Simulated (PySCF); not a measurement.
# C₆H₁₂O₂: magnetic properties

Wanted: magnetic properties for C₆H₁₂O₂ (`CO[C@@H]1CO[C@H](C)C1`).

Computed with PySCF 2.14.0 and routines of our own; the level stands in each step. Atoms count from 0.

## (1) The starting structure

20 atoms, charge 0, multiplicity 1; geometry from: GFN2-xTB.

## (2) Magnetic properties: GIAO PBE/pcSseg-1

The job: settings as JSON, then the geometry in Å.

```
{"job": {"kind": "mag", "xc": "PBE", "basis": "pcSseg-1", "isotopologues": 2}, "charge": 0, "multiplicity": 1}
C     -2.547084    -0.168886    -0.856258
O     -1.196820    -0.540020    -0.756992
C     -0.661264    -0.429789     0.544558
C     -0.312759     1.031944     0.926928
O      1.053869     1.060563     1.267463
C      1.703961     0.013348     0.565575
C      2.063101     0.412262    -0.865605
C      0.696436    -1.144297     0.591211
H     -2.837351    -0.344129    -1.890368
H     -2.701190     0.887730    -0.609097
H     -3.172726    -0.779005    -0.192388
H     -1.371821    -0.864666     1.262637
H     -0.873958     1.396281     1.789926
H     -0.510919     1.686262     0.066443
H      2.614618    -0.207395     1.130897
H      2.594707     1.360705    -0.861347
H      1.160793     0.509641    -1.463580
H      2.698522    -0.348170    -1.311207
H      0.790269    -1.716515     1.512483
H      0.804469    -1.805187    -0.264615
```

Method: GIAO PBE/pcSseg-1 magnetisability, rotational g tensor and spin-rotation constants, non-relativistic, gas phase.

Command:

```console
> OMP_NUM_THREADS=1 python excited_run.py task.json out
```

The driver reads the jobs from task.json and runs them one after another.

Standard output:

```text
coarse grid: 16128 points
cycle   1  E = -385.4947131419  dE =  8.226e-01  |g| = 8.985e-01  |ddm| = 3.866e+00
cycle   2  E = -385.0858949201  dE =  4.088e-01  |g| = 1.691e+00  |ddm| = 2.924e+00
cycle   3  E = -385.6514784050  dE = -5.656e-01  |g| = 2.202e-01  |ddm| = 2.269e+00
cycle   4  E = -385.6601808780  dE = -8.702e-03  |g| = 7.682e-02  |ddm| = 2.023e-01
cycle   5  E = -385.6614667255  dE = -1.286e-03  |g| = 1.582e-02  |ddm| = 7.061e-02
cycle   6  E = -385.6615106937  dE = -4.397e-05  |g| = 6.273e-03  |ddm| = 2.031e-02
cycle   7  E = -385.6615186592  dE = -7.965e-06  |g| = 1.511e-03  |ddm| = 6.439e-03
final grid: 154128 points
cycle   8  E = -385.7587435974  dE = -1.841e-05  |g| = 2.616e-02  |ddm| = 4.771e-02
cycle   9  E = -385.7583868036  dE =  3.568e-04  |g| = 5.119e-02  |ddm| = 5.071e-02
cycle  10  E = -385.7588717366  dE = -4.849e-04  |g| = 4.223e-03  |ddm| = 3.638e-02
cycle  11  E = -385.7588756572  dE = -3.921e-06  |g| = 5.366e-04  |ddm| = 4.401e-03
cycle  12  E = -385.7588757172  dE = -5.998e-08  |g| = 1.445e-04  |ddm| = 6.745e-04
cycle  13  E = -385.7588757204  dE = -3.236e-09  |g| = 7.050e-05  |ddm| = 1.910e-04
cycle  14  E = -385.7588757214  dE = -9.520e-10  |g| = 1.686e-05  |ddm| = 7.761e-05
converged SCF energy = -385.7588757214

Magnetisability tensor (1e-30 J/T^2)
    -1341.49       27.29      -19.38
       27.29    -1210.47        4.04
      -19.38        4.04    -1308.96
isotropic -1286.97   principal values   -1355.39  -1300.52  -1205.01
isotropic susceptibility -77.503 1e-6 cm^3/mol

Inertial axes            a          b          c
rot. const./GHz      3.5871     1.4753     1.3538
chi total           -80.415    -77.050    -75.045
chi diamagnetic    -464.938   -954.187  -1021.784
chi paramagnetic    384.523    877.137    946.739
quadrupole/D A        2.862     -3.231      0.368
g nuclear            0.6317     0.6014     0.5935
g electronic        -0.6480    -0.6079    -0.6021
g total             -0.0163    -0.0065    -0.0086

Spin-rotation constants (kHz, H = +C I.J)
atom  isotope        aa         bb         cc
  8     1H       -0.242     -0.013     -0.104
  9     1H       -0.371     -0.027     -0.052
 10     1H       -0.241     -0.137     -0.004
 11     1H       -0.169     -0.110     -0.033
 12     1H       -0.372      0.089     -0.129
 13     1H       -0.364     -0.130      0.068
 14     1H        0.147     -0.161     -0.090
 15     1H       -0.220     -0.149     -0.049
 16     1H        0.019     -0.156     -0.112
 17     1H       -0.365     -0.005     -0.135
 18     1H       -0.386     -0.135      0.030
 19     1H       -0.380      0.054     -0.162
  0    13C*       0.575      0.354      0.318
  1    17O*      -0.547     -0.109     -0.139
  2    13C*       0.858      0.377      0.376
  3    13C*       0.681      0.416      0.340
  4    17O*      -0.455     -0.151     -0.198
  5    13C*       0.996      0.300      0.345
  6    13C*       0.643      0.217      0.183
  7    13C*       0.606      0.267      0.303
* in the singly substituted isotopologue

Isotopologues: g along a, b, c
2H    at 8,9,10,11,12,1    -0.0133    -0.0052    -0.0074
13C   at 0                 -0.0162    -0.0064    -0.0085
```

Run time: 41 s. Hardware: 1 thread of Intel Xeon 6975P-C, shared host; peak memory 0.7 GiB.

Key values:

```
              quantity                      value
       magnetisability           -1287·10⁻³⁰ J/T²
  molar susceptibility         -77.5·10⁻⁶ cm³/mol
rotational g (a, b, c)  -0.0163, -0.0065, -0.0086
```

The fields below are evaluated on a grid from the run's orbitals.

Frontier orbitals at PBE/pcSseg-1, with the share of their density that lies nearest to each atom:

| orbital | energy (eV) | lies on |
| --- | --- | --- |
| HOMO | -5.55 | O4 55 %; O1 10 %; H13 8 % |
| LUMO | 0.51 | H11 19 %; H12, H18 about 13 % each; H10, H14 about 8 % each |

ELF in a plane through or near 7 of the atoms.

Ten even steps from ' ' (0.00) to '@' (1.00):
```
                                                        
                                                        
                                                        
                                                        
                                **%%**..                
          ..**++..            ==@@@@@@==                
          %%@@@@##..  ......::**@@@@@@--                
        ::@@@@@@@@**====--++++++@@@@##  ..**##--        
        ..@@@@@@@@==++##==##++##--++..  ##@@@@%%..      
          --##%%##..::##--++++::++==..--%%@@@@%%::      
              ::##%%##--    ..++######----%%##--        
            ::++++++**--    ..**%%####::====--          
          ..++##==::##@@**  ..##%%##--++##%%**..        
          ..++%%##++@@@@@@..  ==**--..**@@@@@@++        
            --++++==%%@@@@--    ..    **@@@@@@++        
              ......**@@%%::          ==%%@@##::        
                      ..                                
                                                        
                                                        
                                                        
```
The map spans 11.6 Å across and 8.8 Å up, centred on the molecule. Atoms in the plane (x, y in Å): C0 (2.6, -0.6), C2 (0.6, 0.6), C5 (-1.7, 0.4), C6 (-2.0, -1.1), H11 (1.3, 1.5), H14 (-2.7, 0.9), H16 (-1.0, -1.7).

log10 of the density (e/Å³) in the same plane.

Ten even steps from '0' (-4.0) to '9' (1.8):
```
0000000000000000000000000000
0000000000000000000000000000
0000000000011101110000000000
0000000011122222222100000000
0000012223333333443321000000
0000123444444445555322110000
0001234555555556665433221000
0001345666666667765444432100
0001346777766679765555543100
0001245678766677765666643200
0001234567665556777777643200
0001235677655456777896543100
0001345678765445666676543100
0001245677765444555666542100
0001234566665433444555432100
0000223444554322223444321000
0000012233332210011222210000
0000001112211000000011000000
0000000000000000000000000000
0000000000000000000000000000
```
The map spans 11.6 Å across and 8.8 Å up, centred on the molecule. Atoms in the plane (x, y in Å): C0 (2.6, -0.6), C2 (0.6, 0.6), C5 (-1.7, 0.4), C6 (-2.0, -1.1), H11 (1.3, 1.5), H14 (-2.7, 0.9), H16 (-1.0, -1.7).

On the surface of density 0.002 e/bohr³ the electrostatic potential runs from -1.52 V near O4 to 0.72 V near H8.

## (3) Magnetic properties: GIAO wB97X/pcSseg-0

Settings changed since step 2:

```diff
@@ -1,2 +1,2 @@
-{"job": {"kind": "mag", "xc": "PBE", "basis": "pcSseg-1", "isotopologues": 2}, "charge": 0, "multiplicity": 1}
+{"job": {"kind": "mag", "xc": "wB97X", "basis": "pcSseg-0", "scf": {"conv": 1e-06, "guess": "vsap"}}, "charge": 0, "multiplicity": 1}
 C     -2.547084    -0.168886    -0.856258
```

Level: GIAO wB97X/pcSseg-0 magnetisability, rotational g tensor and spin-rotation constants, non-relativistic, gas phase.

Standard output:

```text
final grid: 154128 points
cycle   1  E = -384.4396716145  dE = -9.893e-01  |g| = 1.909e+00  |ddm| = 6.321e+00
cycle   2  E = -384.8981033029  dE = -4.584e-01  |g| = 1.365e+00  |ddm| = 4.328e+00
cycle   3  E = -385.2989874689  dE = -4.009e-01  |g| = 1.402e-01  |ddm| = 1.527e+00
cycle   4  E = -385.3020750020  dE = -3.088e-03  |g| = 6.618e-02  |ddm| = 1.986e-01
cycle   5  E = -385.3028810166  dE = -8.060e-04  |g| = 6.032e-03  |ddm| = 7.848e-02
cycle   6  E = -385.3028939553  dE = -1.294e-05  |g| = 2.292e-03  |ddm| = 1.560e-02
cycle   7  E = -385.3028959258  dE = -1.971e-06  |g| = 5.078e-04  |ddm| = 5.669e-03
cycle   8  E = -385.3028960638  dE = -1.380e-07  |g| = 2.205e-04  |ddm| = 1.925e-03
converged SCF energy = -385.3028960638

Magnetisability tensor (1e-30 J/T^2)
    -1423.51       19.59      -20.94
       19.59    -1307.25        0.74
      -20.94        0.74    -1398.38
isotropic -1376.38   principal values   -1437.72  -1387.46  -1303.96
isotropic susceptibility -82.887 1e-6 cm^3/mol

Inertial axes            a          b          c
rot. const./GHz      3.5871     1.4753     1.3538
chi total           -85.628    -82.490    -80.544
chi diamagnetic    -465.219   -953.287  -1021.813
chi paramagnetic    379.591    870.797    941.268
quadrupole/D A        3.673     -4.424      0.751
g nuclear            0.6317     0.6014     0.5935
g electronic        -0.6397    -0.6035    -0.5987
g total             -0.0080    -0.0021    -0.0051

Spin-rotation constants (kHz, H = +C I.J)
atom  isotope        aa         bb         cc
  8     1H       -0.289     -0.027     -0.113
  9     1H       -0.428     -0.045     -0.066
 10     1H       -0.296     -0.152     -0.020
 11     1H       -0.237     -0.128     -0.053
 12     1H       -0.424      0.065     -0.143
 13     1H       -0.415     -0.148      0.045
 14     1H        0.088     -0.180     -0.104
 15     1H       -0.247     -0.165     -0.064
 16     1H       -0.015     -0.174     -0.127
 17     1H       -0.402     -0.023     -0.148
 18     1H       -0.423     -0.151      0.009
 19     1H       -0.426      0.035     -0.174
  0    13C*       0.489      0.315      0.281
  1    17O*      -0.373     -0.065     -0.081
  2    13C*       0.758      0.333      0.333
  3    13C*       0.573      0.374      0.304
  4    17O*      -0.308     -0.100     -0.149
  5    13C*       0.891      0.248      0.304
  6    13C*       0.565      0.178      0.153
  7    13C*       0.521      0.228      0.271
* in the singly substituted isotopologue
```

Wall time 14 s (1 thread of Intel Xeon 6975P-C, shared host); peak memory 0.65 GiB.

Key values:

| quantity | value |
| --- | --- |
| magnetisability | -1376·10⁻³⁰ J/T² |
| molar susceptibility | -82.9·10⁻⁶ cm³/mol |
| rotational g (a, b, c) | -0.0080, -0.0021, -0.0051 |

## (4) Magnetic properties: M06-2X/MINI

Settings changed since step 3:

```diff
@@ -1,2 +1,2 @@
-{"job": {"kind": "mag", "xc": "wB97X", "basis": "pcSseg-0", "scf": {"conv": 1e-06, "guess": "vsap"}}, "charge": 0, "multiplicity": 1}
+{"job": {"kind": "mag", "xc": "M06-2X", "basis": "MINI", "scf": {"max_cycle": 76}}, "charge": 0, "multiplicity": 1}
 C     -2.547084    -0.168886    -0.856258
```

With the program's defaults for keys left out, this is: M06-2X/MINI.

Standard output:

```text
NotImplementedError: meta-GGA with London orbitals
```

It took 3.2 s on 1 thread of Intel Xeon 6975P-C, shared host; peak memory 0.48 GiB.

**What went wrong.** This response code has no terms for the kinetic-energy density, so it refuses meta-GGA functionals here. Cure: take a GGA or a hybrid, or another code.

## (5) The levels compared

| level | ξ (10⁻³⁰ J/T²) | g(a) | g(b) | gap (eV) | functions | time |
| --- | --- | --- | --- | --- | --- | --- |
| GIAO PBE/pcSseg-1 | -1287 | -0.0163 | -0.0065 | 6.06 | 196 | 41 s |
| GIAO wB97X/pcSseg-0 | -1376 | -0.0080 | -0.0021 | 13.58 | 96 | 14 s |

## (6) Outcome

| quantity | value |
| --- | --- |
| magnetisability (step 2, GIAO PBE/pcSseg-1) | -1287·10⁻³⁰ J/T² |
| molar susceptibility (step 2, GIAO PBE/pcSseg-1) | -77.5·10⁻⁶ cm³/mol |
| rotational g (a, b, c) (step 2, GIAO PBE/pcSseg-1) | -0.0163, -0.0065, -0.0086 |
| surface potential, least and greatest | -1.52 V and 0.72 V |
| magnetisability over the levels | -1376 to -1287·10⁻³⁰ J/T² |
| runs | 1 failed, 0 ended on unsound input |

The magnetisability spreads by 6.7 % over 2 levels, from GIAO wB97X/pcSseg-0 (14 s) to GIAO PBE/pcSseg-1 (41 s); the runs took 14 s to 41 s. Two levels can agree by chance, so this spread shows no convergence. Vibrational averaging and real surroundings are missing from these values.
